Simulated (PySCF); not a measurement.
# C3H10AlNO: electronic excitations at several levels of theory, part 2 of 2

PySCF 2.14.0. Atoms count from 0.

## 5. TDDFT and polarisability: LC-wPBE/def2-SVPD

Job settings and geometry (Å):

```
{"job": {"kind": "uv", "xc": "LC-wPBE", "basis": "def2-SVPD", "ip": true}, "charge": 0, "multiplicity": 1}
C     -1.504677     0.836531    -0.563873
O     -0.747667    -0.355873    -0.583387
C     -1.521471    -1.528504    -0.426294
Al     1.084209    -0.296367     0.424461
C      2.036274     1.213982    -0.420151
N      2.868509     0.749730     0.442541
H     -2.019330     0.959111     0.404270
H     -0.801940     1.666360    -0.710430
H     -2.243479     0.827693    -1.381721
H     -2.254615    -1.607973    -1.245282
H     -2.047857    -1.523857     0.543631
H     -0.827679    -2.377608    -0.462794
H      1.456387    -1.783643    -0.030854
H      0.384984     0.013579     1.834883
H      2.297419     2.066000    -1.077693
H      3.805315     1.156347     0.546954
```

With the program's defaults for keys left out, this is: TDDFT LC-wPBE/def2-SVPD, vertical, gas phase, core orbitals frozen in the response.

What it wrote:

```text
coarse grid: 13232 points
cycle   1  E = -492.0628791799  dE =  5.146e-01  |g| = 5.075e-01  |ddm| = 4.962e+00
cycle   2  E = -492.0891366526  dE = -2.626e-02  |g| = 4.647e-01  |ddm| = 9.890e-01
cycle   3  E = -492.1274558511  dE = -3.832e-02  |g| = 6.958e-02  |ddm| = 4.710e-01
cycle   4  E = -492.1286024117  dE = -1.147e-03  |g| = 2.180e-02  |ddm| = 1.201e-01
cycle   5  E = -492.1287378092  dE = -1.354e-04  |g| = 5.009e-03  |ddm| = 4.463e-02
cycle   6  E = -492.1287451930  dE = -7.384e-06  |g| = 2.324e-03  |ddm| = 1.227e-02
final grid: 121440 points
cycle   7  E = -492.2184925755  dE = -3.007e-05  |g| = 4.450e-03  |ddm| = 5.982e-02
cycle   8  E = -492.2184947883  dE = -2.213e-06  |g| = 3.839e-03  |ddm| = 1.159e-02
cycle   9  E = -492.2184972144  dE = -2.426e-06  |g| = 5.479e-04  |ddm| = 3.836e-03
cycle  10  E = -492.2184973195  dE = -1.050e-07  |g| = 1.897e-04  |ddm| = 8.738e-04
cycle  11  E = -492.2184973469  dE = -2.746e-08  |g| = 2.865e-05  |ddm| = 4.587e-04
cycle  12  E = -492.2184973476  dE = -6.460e-10  |g| = 2.176e-05  |ddm| = 1.072e-04
converged SCF energy = -492.2184973476

Static polarisability (au): isotropic 77.081, principal 66.394 76.963 87.885

Singlet excitations
state   eV       nm        f      main configurations
  1   4.2590    291.1   0.00580   H->L 0.90
  2   6.7634    183.3   0.00945   H-1->L 0.79
  3   6.9178    179.2   0.00194   H-2->L 0.51, H-5->L 0.15, H-3->L 0.08
  4   7.0132    176.8   0.00891   H->L+2 0.38, H->L+1 0.22, H->L+3 0.10
  5   7.7468    160.0   0.09243   H->L+1 0.26, H->L+5 0.18, H-1->L+1 0.13
  6   7.8097    158.8   0.15158   H-1->L+1 0.47, H-1->L+5 0.18
  7   7.8725    157.5   0.00595   H-1->L+3 0.40, H-1->L+1 0.13, H-1->L+5 0.10
  8   7.9910    155.2   0.00196   H-1->L+2 0.49, H-1->L+7 0.20
  9   8.1229    152.6   0.08428   H->L+3 0.29, H->L+1 0.24, H->L+4 0.12
 10   8.5098    145.7   0.03837   H->L+5 0.38, H->L+7 0.30

Triplet excitations (Tamm-Dancoff, eV): 3.2697 5.0597 6.1705 6.6034
Vertical ionisation energy (delta-SCF) = 9.1381 eV
```

Run time: 2.4 min. Hardware: 1 thread, shared host.

This run: HOMO -9.46 eV, LUMO 1.82 eV; lowest singlet 4.26 eV.

## 6. TDDFT and polarisability: PBE0/6-31G*

Same as in step 5 but for these lines:

```diff
@@ -1,2 +1,2 @@
-{"job": {"kind": "uv", "xc": "LC-wPBE", "basis": "def2-SVPD", "ip": true}, "charge": 0, "multiplicity": 1}
+{"job": {"kind": "uv", "xc": "PBE0", "basis": "6-31G*"}, "charge": 0, "multiplicity": 1}
 C     -1.504677     0.836531    -0.563873
```

Level: TDDFT PBE0/6-31G*, vertical, gas phase, core orbitals frozen in the response.

What it wrote:

```text
coarse grid: 13232 points
cycle   1  E = -492.2671546414  dE =  3.992e-01  |g| = 4.603e-01  |ddm| = 3.379e+00
cycle   2  E = -492.2437061801  dE =  2.345e-02  |g| = 5.996e-01  |ddm| = 9.539e-01
cycle   3  E = -492.3142865617  dE = -7.058e-02  |g| = 8.659e-02  |ddm| = 5.419e-01
cycle   4  E = -492.3156169830  dE = -1.330e-03  |g| = 3.557e-02  |ddm| = 8.995e-02
cycle   5  E = -492.3158889133  dE = -2.719e-04  |g| = 1.447e-02  |ddm| = 3.606e-02
cycle   6  E = -492.3159327060  dE = -4.379e-05  |g| = 3.464e-03  |ddm| = 1.244e-02
cycle   7  E = -492.3159354824  dE = -2.776e-06  |g| = 4.881e-04  |ddm| = 3.307e-03
final grid: 121440 points
cycle   8  E = -492.2574177751  dE = -1.491e-05  |g| = 1.102e-02  |ddm| = 1.870e-02
cycle   9  E = -492.2573981315  dE =  1.964e-05  |g| = 1.516e-02  |ddm| = 1.794e-02
cycle  10  E = -492.2574431534  dE = -4.502e-05  |g| = 1.835e-03  |ddm| = 1.038e-02
cycle  11  E = -492.2574439614  dE = -8.080e-07  |g| = 3.189e-04  |ddm| = 1.653e-03
cycle  12  E = -492.2574439814  dE = -1.993e-08  |g| = 1.048e-04  |ddm| = 2.923e-04
cycle  13  E = -492.2574439837  dE = -2.295e-09  |g| = 2.232e-05  |ddm| = 9.679e-05
cycle  14  E = -492.2574439838  dE = -1.180e-10  |g| = 3.704e-06  |ddm| = 2.355e-05
converged SCF energy = -492.2574439838

Static polarisability (au): isotropic 65.089, principal 53.371 65.428 76.469

Singlet excitations
state   eV       nm        f      main configurations
  1   4.5762    270.9   0.00707   H->L 0.98
  2   5.6562    219.2   0.00354   H-1->L 0.98
  3   6.4308    192.8   0.00084   H-2->L 0.90
  4   7.0980    174.7   0.04454   H->L+1 0.79, H->L+2 0.13
  5   7.2937    170.0   0.00316   H-1->L+1 0.95
  6   7.4816    165.7   0.11257   H->L+2 0.73, H->L+1 0.17
  7   7.6590    161.9   0.00214   H-3->L 0.80
  8   7.7284    160.4   0.00400   H-1->L+2 0.96
  9   8.2359    150.5   0.06302   H->L+3 0.69
 10   8.3430    148.6   0.00227   H-5->L 0.69, H-3->L 0.11

Triplet excitations (Tamm-Dancoff, eV): 3.5331 4.8608 5.8794 6.1753
```

It took 10 s on 1 thread, shared host.

In short: HOMO -6.58 eV, LUMO -0.06 eV; lowest singlet 4.58 eV.

## 7. TDDFT and polarisability: PBE0/def2-SVP

Same as in step 6 but for these lines:

```diff
@@ -1,2 +1,2 @@
-{"job": {"kind": "uv", "xc": "PBE0", "basis": "6-31G*"}, "charge": 0, "multiplicity": 1}
+{"job": {"kind": "uv", "xc": "PBE0", "basis": "def2-SVP"}, "charge": 0, "multiplicity": 1}
 C     -1.504677     0.836531    -0.563873
```

Method: TDDFT PBE0/def2-SVP, vertical, gas phase, core orbitals frozen in the response.

What it wrote:

```text
coarse grid: 13232 points
cycle   1  E = -491.9075305984  dE =  3.576e-01  |g| = 4.412e-01  |ddm| = 3.792e+00
cycle   2  E = -491.8881486886  dE =  1.938e-02  |g| = 5.673e-01  |ddm| = 9.331e-01
cycle   3  E = -491.9501649094  dE = -6.202e-02  |g| = 8.764e-02  |ddm| = 5.300e-01
cycle   4  E = -491.9515014651  dE = -1.337e-03  |g| = 3.748e-02  |ddm| = 9.135e-02
cycle   5  E = -491.9518058540  dE = -3.044e-04  |g| = 1.393e-02  |ddm| = 3.852e-02
cycle   6  E = -491.9518458569  dE = -4.000e-05  |g| = 3.421e-03  |ddm| = 1.272e-02
cycle   7  E = -491.9518486007  dE = -2.744e-06  |g| = 5.015e-04  |ddm| = 3.773e-03
final grid: 121440 points
cycle   8  E = -492.0228866030  dE = -1.923e-05  |g| = 1.108e-02  |ddm| = 2.343e-02
cycle   9  E = -492.0228650245  dE =  2.158e-05  |g| = 1.551e-02  |ddm| = 1.874e-02
cycle  10  E = -492.0229113591  dE = -4.633e-05  |g| = 1.773e-03  |ddm| = 1.112e-02
cycle  11  E = -492.0229121190  dE = -7.599e-07  |g| = 3.390e-04  |ddm| = 1.693e-03
cycle  12  E = -492.0229121414  dE = -2.236e-08  |g| = 1.156e-04  |ddm| = 3.459e-04
cycle  13  E = -492.0229121442  dE = -2.846e-09  |g| = 2.001e-05  |ddm| = 1.051e-04
cycle  14  E = -492.0229121443  dE = -9.811e-11  |g| = 3.780e-06  |ddm| = 2.203e-05
converged SCF energy = -492.0229121443

Static polarisability (au): isotropic 67.680, principal 56.567 68.230 78.242

Singlet excitations
state   eV       nm        f      main configurations
  1   4.4371    279.4   0.00692   H->L 0.98
  2   5.4865    226.0   0.00390   H-1->L 0.98
  3   6.3075    196.6   0.00083   H-2->L 0.92
  4   6.9826    177.6   0.04340   H->L+1 0.68, H->L+2 0.27
  5   7.2068    172.0   0.01171   H-1->L+1 0.89
  6   7.3268    169.2   0.04592   H->L+2 0.63, H->L+1 0.27
  7   7.5907    163.3   0.00294   H-3->L 0.84
  8   7.7659    159.7   0.01448   H-1->L+2 0.68, H-1->L+3 0.22
  9   7.8658    157.6   0.13996   H->L+3 0.83
 10   8.0610    153.8   0.00163   H-1->L+3 0.69, H-1->L+2 0.21

Triplet excitations (Tamm-Dancoff, eV): 3.3988 4.7888 5.7995 6.0650
```

It took 13 s on 1 thread, shared host.

In short: HOMO -6.64 eV, LUMO -0.27 eV; lowest singlet 4.44 eV.

## 8. Ultraviolet spectrum: PBE0/def2-TZVP

Same as in step 7 but for these lines:

```diff
@@ -1,2 +1,2 @@
-{"job": {"kind": "uv", "xc": "PBE0", "basis": "def2-SVP"}, "charge": 0, "multiplicity": 1}
+{"job": {"kind": "uv", "xc": "PBE0", "basis": "def2-TZVP"}, "charge": 0, "multiplicity": 1}
 C     -1.504677     0.836531    -0.563873
```

Level: TDDFT PBE0/def2-TZVP, vertical, gas phase, core orbitals frozen in the response.

What it wrote:

```text
coarse grid: 13232 points
cycle   1  E = -492.3430552197  dE =  3.833e-01  |g| = 5.014e-01  |ddm| = 2.751e+00
cycle   2  E = -492.3082968877  dE =  3.476e-02  |g| = 6.775e-01  |ddm| = 9.239e-01
cycle   3  E = -492.3939893253  dE = -8.569e-02  |g| = 1.002e-01  |ddm| = 5.206e-01
cycle   4  E = -492.3955905032  dE = -1.601e-03  |g| = 3.946e-02  |ddm| = 7.643e-02
cycle   5  E = -492.3959043321  dE = -3.138e-04  |g| = 1.725e-02  |ddm| = 3.337e-02
cycle   6  E = -492.3959636833  dE = -5.935e-05  |g| = 4.865e-03  |ddm| = 1.153e-02
cycle   7  E = -492.3959684700  dE = -4.787e-06  |g| = 6.100e-04  |ddm| = 3.631e-03
final grid: 121440 points
cycle   8  E = -492.3861281800  dE = -5.448e-05  |g| = 1.218e-02  |ddm| = 4.412e-02
cycle   9  E = -492.3861029831  dE =  2.520e-05  |g| = 1.713e-02  |ddm| = 1.478e-02
cycle  10  E = -492.3861546349  dE = -5.165e-05  |g| = 2.002e-03  |ddm| = 8.699e-03
cycle  11  E = -492.3861555307  dE = -8.958e-07  |g| = 3.847e-04  |ddm| = 1.453e-03
cycle  12  E = -492.3861555504  dE = -1.968e-08  |g| = 2.424e-04  |ddm| = 3.364e-04
cycle  13  E = -492.3861555627  dE = -1.226e-08  |g| = 3.275e-05  |ddm| = 1.600e-04
cycle  14  E = -492.3861555629  dE = -2.324e-10  |g| = 5.988e-06  |ddm| = 2.593e-05
converged SCF energy = -492.3861555629

Static polarisability (au): isotropic 76.687, principal 64.253 76.172 89.635

Singlet excitations
state   eV       nm        f      main configurations
  1   4.3408    285.6   0.00576   H->L 0.98
  2   5.3760    230.6   0.00327   H-1->L 0.98
  3   6.2039    199.8   0.00077   H-2->L 0.91
  4   6.5564    189.1   0.03736   H->L+1 0.59, H->L+2 0.35
  5   6.8383    181.3   0.01475   H-1->L+1 0.71, H->L+2 0.15, H->L+1 0.10
  6   6.9011    179.7   0.04416   H->L+2 0.46, H->L+1 0.26, H-1->L+1 0.25
  7   7.2615    170.7   0.00485   H-1->L+2 0.73, H-1->L+3 0.19
  8   7.3999    167.5   0.11846   H->L+3 0.87
  9   7.4319    166.8   0.00516   H-3->L 0.83
 10   7.5488    164.2   0.00820   H-1->L+3 0.73, H-1->L+2 0.16

Triplet excitations (Tamm-Dancoff, eV): 3.3566 4.7448 5.7156 5.9600
```

Run time: 31 s. Hardware: 1 thread, shared host.

In short: HOMO -6.75 eV, LUMO -0.48 eV; lowest singlet 4.34 eV.

## 9. Side by side: electronic excitations

Excitations and ground-state properties, with basis size and wall time:

```tsv
run	lowest singlet (eV)	brightest (eV)	f	gap (eV)	α (Å³)	μ (D)	functions	time
CAM-B3LYP/def2-SVPD	4.25	7.09	0.079	8.74	11.70	3.66	207	1.7 min
wB97X-D/def2-SVPD	4.29	7.62	0.100	9.94	11.74	3.65	207	95 s
LC-wPBE/def2-SVPD	4.26	7.81	0.152	11.29	11.42	3.66	207	2.4 min
PBE0/6-31G*	4.58	7.48	0.113	6.52	9.65	3.62	108	10 s
PBE0/def2-SVP	4.44	7.87	0.140	6.37	10.03	3.66	138	13 s
PBE0/def2-TZVP	4.34	7.40	0.118	6.26	11.36	3.56	252	31 s
```

## 10. Summary of results

What follows sums up all 2 parts.

| quantity | value |
| --- | --- |
| point group | C1 |
| rotational constants (main isotopes) | 6.03, 1.51, 1.29 GHz |
| lowest singlet (CAM-B3LYP/def2-SVPD) | 4.25 eV (292 nm), f = 0.005 |
| brightest single state of those computed | state 6, 7.09 eV, f = 0.079 |
| lowest triplet | 3.34 eV |
| vertical ionisation energy (ΔSCF) | 9.05 eV |
| range of the lowest singlet | 4.25 to 4.58 eV |

**Reading.** Single values in the summary come from the first run of each kind that ended normally (CAM-B3LYP/def2-SVPD), which need not be the best level. Over 23 steps the energy fell by 0.220 eV; of the close pairs, O1–Al3 changed most, 1.933 to 2.092 Å. No frequency check was run at this level, so the end point may be a saddle. The first singlet state (HOMO→LUMO 0.95) lies at 4.25 eV and is weak; of the 10 states computed, the strongest absorption comes from state 6 at 7.09 eV (the last state computed is bright too, and its partners may lie past the list). The lowest triplet lies 0.91 eV below the lowest singlet (triplets in Tamm-Dancoff, singlets in full TDDFT). ΔSCF puts the ionisation energy at 9.05 eV, 0.92 eV above −ε(HOMO). The lowest singlet runs from 4.25 eV (CAM-B3LYP/def2-SVPD) to 4.58 eV (PBE0/6-31G*), while the orbital gap spans 6.26 to 11.29 eV. The lowest state need not be the same one in every run.
